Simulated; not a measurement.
What does this script print? It uses an electronic-structure code through its Python package.

`basis_ash3o.py`
```python
"""Basis-set convergence for AsH3O."""

import dft as az

GEOMETRY = """
O     0.18820   -0.93940    0.69770
As   -0.07010    0.11810   -0.83380
H     1.08240   -1.05190    0.73430
H    -1.50690    0.37720   -0.53540
H     0.35640    1.42220   -0.10430
"""

mol = az.Crystal.molecule()
for line in GEOMETRY.strip().splitlines():
    symbol, *xyz = line.split()
    mol = mol.atom(symbol, [float(v) for v in xyz])

model = (
    mol.calculation()
    .correlation("mp2")  # correlation on top of the mean field
    .spin("collinear", total=2)
)

energies = {}
for basis in ["cc-pVDZ", "cc-pVTZ"]:
    rep = model.basis(gaussian=basis).run().report
    size = rep["n_frozen"] + rep["n_occupied"][0] + rep["n_virtual"][0]
    energies[basis] = (rep["reference_energy_ev"] / 27.211386246, rep["free_energy_ev"] / 27.211386246)
    print(f"{basis:14s} {size:4d} orbitals  reference {energies[basis][0]:14.6f} Ha  total {energies[basis][1]:14.6f} Ha")

# two-point extrapolation: the basis-set error of the correlation energy falls as X^-3
small, large = (energies[b][1] - energies[b][0] for b in ("cc-pVDZ", "cc-pVTZ"))
limit = (3 ** 3 * large - 2 ** 3 * small) / (3 ** 3 - 2 ** 3)
print(f"correlation energy: {small:.6f} and {large:.6f} Ha, extrapolated {limit:.6f} Ha")
print(f"share caught by the larger set: {100 * large / limit:.1f} %")
```

Running `python basis_ash3o.py` prints:
```text
cc-pVDZ          56 orbitals  reference   -2310.603386 Ha  total   -2310.912416 Ha
cc-pVTZ         115 orbitals  reference   -2310.714241 Ha  total   -2311.164648 Ha
correlation energy: -0.309030 and -0.450407 Ha, extrapolated -0.509934 Ha
share caught by the larger set: 88.3 %
```

Notes:
- The input holds a mistake (the spin state is higher than the ground state's), so what it prints is no property of AsH3O.
- The geometry is a force-field or estimated start, not a minimum of this method, and the last set is no limit. Much of the fall in a total is atomic energy, which cancels in bond and reaction energies.
- Inner cores stay frozen; a filled d shell under the valence of the heavier atoms is correlated with it.
- An extrapolation from small basis sets is rough.
- Hardware and time: 9.8 s on 1 thread of Arm Neoverse V1, on a shared host, peak memory 0.28 GiB.

(Lines on the test bed's own set-up are left out of the output.)
